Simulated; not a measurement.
# MgO, 8 atoms: a single-point run on CPU cores

Wanted: the ground state of MgO in a cell of 8 atoms at the typed geometry; the run's time is noted too.

Program: development build. Level of theory: DFT, HSE06, PAW, task scf. These are calculated values, not measurements.

## (1) The system as given

The structure is cubic, space group Fm-3m (No. 225). The conventional cell has a = 4.212 Å, b = 4.212 Å, c = 4.212 Å, α = 90.00°, β = 90.00°, γ = 90.00°. Around Mg (site symmetry m-3m) lie 6 O at 2.11 Å. Around O (site symmetry m-3m) lie 6 Mg at 2.11 Å.

As a file:

```
Mg O
1.0
     4.21200    0.00000    0.00000
     0.00000    4.21200    0.00000
     0.00000    0.00000    4.21200
Mg O
4 4
Cartesian
  0.0000 0.0000 0.0000
  0.0000 2.1060 2.1060
  2.1060 0.0000 2.1060
  2.1060 2.1060 0.0000
  2.1060 0.0000 0.0000
  2.1060 2.1060 2.1060
  0.0000 0.0000 2.1060
  0.0000 2.1060 0.0000
```

## (2) Running it

input.yaml reads:

```yaml
crystal:
  lattice:
    - [4.212, 0.0, 0.0]
    - [0.0, 4.212, 0.0]
    - [0.0, 0.0, 4.212]
  atoms:
    - {symbol: Mg, position: [0.0, 0.0, 0.0]}
    - {symbol: Mg, position: [0.0, 0.5, 0.5]}
    - {symbol: Mg, position: [0.5, 0.0, 0.5]}
    - {symbol: Mg, position: [0.5, 0.5, 0.0]}
    - {symbol: O, position: [0.5, 0.0, 0.0]}
    - {symbol: O, position: [0.5, 0.5, 0.5]}
    - {symbol: O, position: [0.0, 0.0, 0.5]}
    - {symbol: O, position: [0.0, 0.5, 0.0]}
kpoints: {mp_grid: {grid: [4, 4, 4]}}
hamiltonian:
  xc: hse06
  pseudopotentials: {kind: paw}
magnetization: {spin_polarized: false}
scf:
  occupations: {method: fixed}
output:
  forces: true
```

Launch:

```sh
dft run input.yaml --threads 44 --backend cpu --events-out ev
```

The file ev holds the program's event stream: a line an event, wall_s in seconds from launch. Shown abridged and rounded, without the events on hardware, phases and memory, routine notices, empty fields, tables of k points and occupations, and bookkeeping fields. The stream was stored slimmed: long arrays are kept only as their count, sum of squares and largest size, and of events that repeat many times not all were kept.

ev:

```text
{"event":"step_started","wall_s":0.001,"data":{"kind":"scf"}}
{"event":"scf_started","wall_s":0.143,"data":{"index":0,"role":"warmup_semilocal_functional"}}
{"event":"scf_iter","wall_s":0.274,"data":{"iter":1,"output_side_evaluated":false,"harris_foulkes_ev":-9976.373807,"e_count_term_ev":0.0,"delta":0.07028,"dr2_ev":1.973394,"dr2_onsite_ev":0.441345,"dr2_onsite_gated":true,"dr2_pauli_tau_gated":false,"ethr_ev":0.00315,"mixer_reset":false}}
{"event":"scf_iter","wall_s":0.287,"data":{"iter":2,"output_side_evaluated":false,"harris_foulkes_ev":-9976.321049,"e_count_term_ev":0.0,"abs_delta_harris_foulkes_plus_count_term_ev":0.05276,"delta":0.02865,"dr2_ev":0.337967,"dr2_onsite_ev":0.104554,"dr2_onsite_gated":true,"dr2_pauli_tau_gated":false,"band_drift_ev":2.01594,"ethr_ev":0.003083,"mixer_reset":false}}
{"event":"scf_iter","wall_s":0.314,"data":{"iter":3,"output_side_evaluated":false,"harris_foulkes_ev":-9976.517191,"e_count_term_ev":0.0,"abs_delta_harris_foulkes_plus_count_term_ev":0.196142,"delta":0.004682,"dr2_ev":0.006333,"dr2_onsite_ev":0.003375,"dr2_onsite_gated":true,"dr2_pauli_tau_gated":false,"band_drift_ev":0.939238,"ethr_ev":1.026e-05,"mixer_reset":false,"period2_ratio":1.840824}}
{"event":"scf_iter","wall_s":0.325,"data":{"iter":4,"output_side_evaluated":false,"harris_foulkes_ev":-9976.527378,"e_count_term_ev":0.0,"abs_delta_harris_foulkes_plus_count_term_ev":0.01019,"delta":0.00214,"dr2_ev":0.002653,"dr2_onsite_ev":3.099e-05,"dr2_onsite_gated":true,"dr2_pauli_tau_gated":false,"band_drift_ev":0.03132,"ethr_ev":9.895e-06,"mixer_reset":false,"period2_ratio":1.213888}}
{"event":"scf_iter","wall_s":0.337,"data":{"iter":5,"free_energy_ev":-9976.526678,"output_side_evaluated":true,"harris_foulkes_ev":-9976.526689,"e_count_term_ev":0.0,"abs_delta_harris_foulkes_plus_count_term_ev":0.0006895,"delta":0.0003553,"dr2_ev":4.128e-05,"dr2_onsite_ev":6.498e-06,"dr2_onsite_gated":true,"dr2_pauli_tau_gated":false,"band_drift_ev":0.03276,"ethr_ev":4.145e-06,"mixer_reset":false}}
{"event":"scf_done","wall_s":0.337,"data":{"n_iterations":5,"n_hpsi":7327,"n_hpsi_bands":0,"free_energy_ev":-9976.526678,"lagrangian_ev":-9976.526678,"components":{"e_band":-1174.794655,"e_kinetic":974.198879,"e_local":-6771.970535,"e_nonlocal":987.584534,"e_hartree":2247.29249,"e_xc":-402.650355,"e_vxc":-515.880249,"e_exx":0.0,"e_hubbard":0.0,"e_vhub":0.0,"e_paw":-1853.441921,"e_vpaw":-343.571718,"e_augmentation_tail":0.002915,"e_vtau":0.0,"e_constraint_dc":0.0,"e_ewald":-5157.542684,"e_disp":0.0,"e_smearing":0.0,"e_veff_alias":3.638e-11,"e_penalty":0.0},"n_electrons":64.0,"fermi_energy_ev":8.058297,"magnetization_mub":0.0,"absolute_magnetization_mub":0.0,"missing_band_search":"not_applicable","greatest_one_centre_occupation":{"electrons":0.999914,"limit":2.0,"site":3,"element":"Mg","l":0},"post_processed":false,"stopped_at_budget":false,"ns_held":false,"mixing_algorithm":"MSR1","dielectric_reading":{"why":"role_reports_no_result"},"stopped_early":true}}
{"event":"scf_started","wall_s":0.338,"data":{"index":1,"role":"production"}}
{"event":"scf_iter","wall_s":1.095,"data":{"iter":1,"output_side_evaluated":false,"harris_foulkes_ev":-9977.369797,"e_count_term_ev":0.0,"delta":0.008146,"dr2_ev":0.02354,"dr2_onsite_ev":0.004876,"dr2_onsite_gated":true,"dr2_pauli_tau_gated":false,"ethr_ev":3.414e-05,"mixer_reset":false}}
{"event":"scf_iter","wall_s":1.154,"data":{"iter":2,"output_side_evaluated":false,"harris_foulkes_ev":-9977.371642,"e_count_term_ev":0.0,"abs_delta_harris_foulkes_plus_count_term_ev":0.001844,"delta":0.004314,"dr2_ev":0.005585,"dr2_onsite_ev":0.001089,"dr2_onsite_gated":true,"dr2_pauli_tau_gated":false,"band_drift_ev":0.08093,"ethr_ev":3.414e-05,"mixer_reset":false}}
{"event":"scf_iter","wall_s":1.224,"data":{"iter":3,"output_side_evaluated":false,"harris_foulkes_ev":-9977.369695,"e_count_term_ev":0.0,"abs_delta_harris_foulkes_plus_count_term_ev":0.001946,"delta":0.0003044,"dr2_ev":3.166e-05,"dr2_onsite_ev":1.097e-05,"dr2_onsite_gated":true,"dr2_pauli_tau_gated":false,"band_drift_ev":0.04435,"ethr_ev":3.546e-08,"mixer_reset":false,"period2_ratio":1.91816}}
{"event":"scf_iter","wall_s":1.289,"data":{"iter":4,"output_side_evaluated":false,"harris_foulkes_ev":-9977.369689,"e_count_term_ev":0.0,"abs_delta_harris_foulkes_plus_count_term_ev":6.464e-06,"delta":0.0001303,"dr2_ev":1.101e-05,"dr2_onsite_ev":1.753e-07,"dr2_onsite_gated":true,"dr2_pauli_tau_gated":false,"band_drift_ev":0.009837,"ethr_ev":3.546e-08,"mixer_reset":false,"period2_ratio":0.987586}}
{"event":"scf_iter","wall_s":1.375,"data":{"iter":5,"free_energy_ev":-9977.369685,"output_side_evaluated":true,"harris_foulkes_ev":-9977.369685,"e_count_term_ev":0.0,"abs_delta_harris_foulkes_plus_count_term_ev":3.46e-06,"delta":2.561e-05,"dr2_ev":2.042e-07,"dr2_onsite_ev":2.085e-08,"dr2_onsite_gated":true,"dr2_pauli_tau_gated":false,"band_drift_ev":0.00239,"ethr_ev":1.682e-08,"mixer_reset":false}}
{"event":"scf_done","wall_s":1.375,"data":{"n_iterations":5,"n_hpsi":9080,"n_hpsi_bands":0,"free_energy_ev":-9977.369685,"lagrangian_ev":-9977.369685,"components":{"e_band":-1364.413195,"e_kinetic":978.448007,"e_local":-6777.607114,"e_nonlocal":984.041119,"e_hartree":2251.44848,"e_xc":-324.922729,"e_vxc":-412.401539,"e_exx":-285.967081,"e_hubbard":0.0,"e_vhub":0.0,"e_paw":-1645.251422,"e_vpaw":-67.81646,"e_augmentation_tail":0.002893,"e_vtau":0.0,"e_constraint_dc":0.0,"e_ewald":-5157.542684,"e_disp":0.0,"e_smearing":0.0,"e_veff_alias":-0.01916,"e_penalty":0.0},"n_electrons":64.0,"fermi_energy_ev":6.80517,"magnetization_mub":0.0,"absolute_magnetization_mub":0.0,"missing_band_search":"not_applicable","greatest_one_centre_occupation":{"electrons":0.999887,"limit":2.0,"site":3,"element":"Mg","l":0},"post_processed":false,"stopped_at_budget":false,"ns_held":false,"mixing_algorithm":"MSR1","scf_correction_max_component_ev_ang":0.0,"dielectric_reading":{"why":"gates_looser_than_the_specs"},"stopped_early":true}}
{"event":"hybrid_cycle","wall_s":1.693,"data":{"n":1,"exchange_loop_cycle":1,"n_ace_builds":2,"fock_grid_precision":"f64","dexx_ev":0.01399,"tail_ev":0.0001968,"tail_in_hand":true,"trace_gap_ev":-2.274e-13,"free_energy_ev":-9977.370995,"orbital_symmetrization_band_energy_change_ev":2.855e-08}}
{"event":"scf_started","wall_s":1.693,"data":{"index":2,"role":"production"}}
{"event":"scf_iter","wall_s":1.771,"data":{"iter":1,"output_side_evaluated":false,"harris_foulkes_ev":-9977.37104,"e_count_term_ev":0.0,"delta":0.0002003,"dr2_ev":7.379e-06,"dr2_onsite_ev":3.205e-06,"dr2_onsite_gated":true,"dr2_pauli_tau_gated":false,"ethr_ev":1.537e-06,"mixer_reset":false}}
{"event":"scf_iter","wall_s":1.832,"data":{"iter":2,"output_side_evaluated":false,"harris_foulkes_ev":-9977.37104,"e_count_term_ev":0.0,"abs_delta_harris_foulkes_plus_count_term_ev":1.35e-08,"delta":6.89e-05,"dr2_ev":1.404e-06,"dr2_onsite_ev":5.404e-07,"dr2_onsite_gated":true,"dr2_pauli_tau_gated":false,"band_drift_ev":0.001452,"ethr_ev":1.147e-08,"mixer_reset":false}}
{"event":"scf_iter","wall_s":1.890,"data":{"iter":3,"output_side_evaluated":false,"harris_foulkes_ev":-9977.37104,"e_count_term_ev":0.0,"abs_delta_harris_foulkes_plus_count_term_ev":1.317e-07,"delta":2.83e-05,"dr2_ev":1.901e-07,"dr2_onsite_ev":9.003e-08,"dr2_onsite_gated":true,"dr2_pauli_tau_gated":false,"band_drift_ev":0.0004995,"ethr_ev":2.115e-09,"mixer_reset":false,"period2_ratio":1.266115}}
{"event":"scf_iter","wall_s":1.973,"data":{"iter":4,"free_energy_ev":-9977.37104,"output_side_evaluated":true,"harris_foulkes_ev":-9977.37104,"e_count_term_ev":0.0,"abs_delta_harris_foulkes_plus_count_term_ev":1.921e-08,"delta":1.064e-05,"dr2_ev":6.088e-08,"dr2_onsite_ev":1.907e-09,"dr2_onsite_gated":true,"dr2_pauli_tau_gated":false,"band_drift_ev":0.00038,"ethr_ev":2.961e-10,"mixer_reset":false}}
{"event":"scf_done","wall_s":1.973,"data":{"n_iterations":4,"n_hpsi":5420,"n_hpsi_bands":0,"free_energy_ev":-9977.37104,"lagrangian_ev":-9977.37104,"components":{"e_band":-1364.395743,"e_kinetic":978.495872,"e_local":-6777.581699,"e_nonlocal":983.966437,"e_hartree":2251.435789,"e_xc":-324.942207,"e_vxc":-412.426933,"e_exx":-285.989055,"e_hubbard":0.0,"e_vhub":0.0,"e_paw":-1645.214586,"e_vpaw":-67.749132,"e_augmentation_tail":0.002893,"e_vtau":0.0,"e_constraint_dc":0.0,"e_ewald":-5157.542684,"e_disp":0.0,"e_smearing":0.0,"e_veff_alias":-0.001799,"e_penalty":0.0},"n_electrons":64.0,"fermi_energy_ev":6.802585,"magnetization_mub":0.0,"absolute_magnetization_mub":0.0,"missing_band_search":"not_applicable","greatest_one_centre_occupation":{"electrons":0.999887,"limit":2.0,"site":3,"element":"Mg","l":0},"post_processed":false,"stopped_at_budget":false,"ns_held":false,"mixing_algorithm":"MSR1","scf_correction_max_component_ev_ang":0.0,"dielectric_reading":{"why":"fock_operator"}}}
{"event":"hybrid_cycle","wall_s":2.300,"data":{"n":2,"exchange_loop_cycle":2,"frozen_exchange_descent_ev":4.538e-05,"d_filled_level_ev":0.002585,"d_filling":0.0,"filled_level_tail_rate":0.06694,"filled_level_tail_ev":0.0001855,"d_force_ev_ang":0.0,"force_tail_rate":0.364008,"force_tail_ev_ang":0.0,"n_ace_builds":3,"fock_grid_precision":"f64","dexx_ev":2.27e-06,"tail_ev":4.268e-07,"tail_in_hand":true,"trace_gap_ev":1.137e-13,"free_energy_ev":-9977.371042,"orbital_symmetrization_band_energy_change_ev":3.283e-12}}
{"event":"finished","wall_s":2.944,"data":{"n_iterations":14,"converged":true,"free_energy_ev":-9977.371042,"memory":{"peak_rss_gib":1.068237},"forces_ev_ang":[[0.0,0.0,0.0],[0.0,0.0,0.0],[0.0,0.0,0.0],[0.0,0.0,0.0],[0.0,0.0,0.0],[0.0,0.0,0.0],[0.0,0.0,0.0],[0.0,0.0,0.0]]}}
{"event":"step_finished","wall_s":2.951,"data":{"kind":"scf"}}
```

Wall time 4 s (44 threads of Arm Neoverse V2 (Grace), host not shared); peak memory 1.1 GiB. 

## (3) What the events give

Residual in the first SCF:

pass, log10 dr2 and a bar:
```
        1        0.3 ##############################
        2       -0.5 #########################
        3       -2.2 ##############
        4       -2.6 ############
        5       -4.4
```

Where the time went, from the events:

| stage | seconds | share (%) |
| --- | --- | --- |
| start-up | 0.14 | 5 |
| first SCF | 0.19 | 7 |
| all after it | 2.6 | 89 |

## (4) Summary of results

```
                      quantity                                                         value
time per pass of the first SCF                                                       0.039 s
                   free energy                            -9977.3710 eV (-1247.1714 eV/atom)
          electrons solved for                                                            64
             SCF passes in all                                                            14
                 largest force                                                    0.000 eV/Å
   cycles of the exchange loop                                                             2
                     wall time  4 s (44 threads of Arm Neoverse V2 (Grace), host not shared)
```

In words: The largest share of the engine's clock (89 %) was the work after the first SCF.
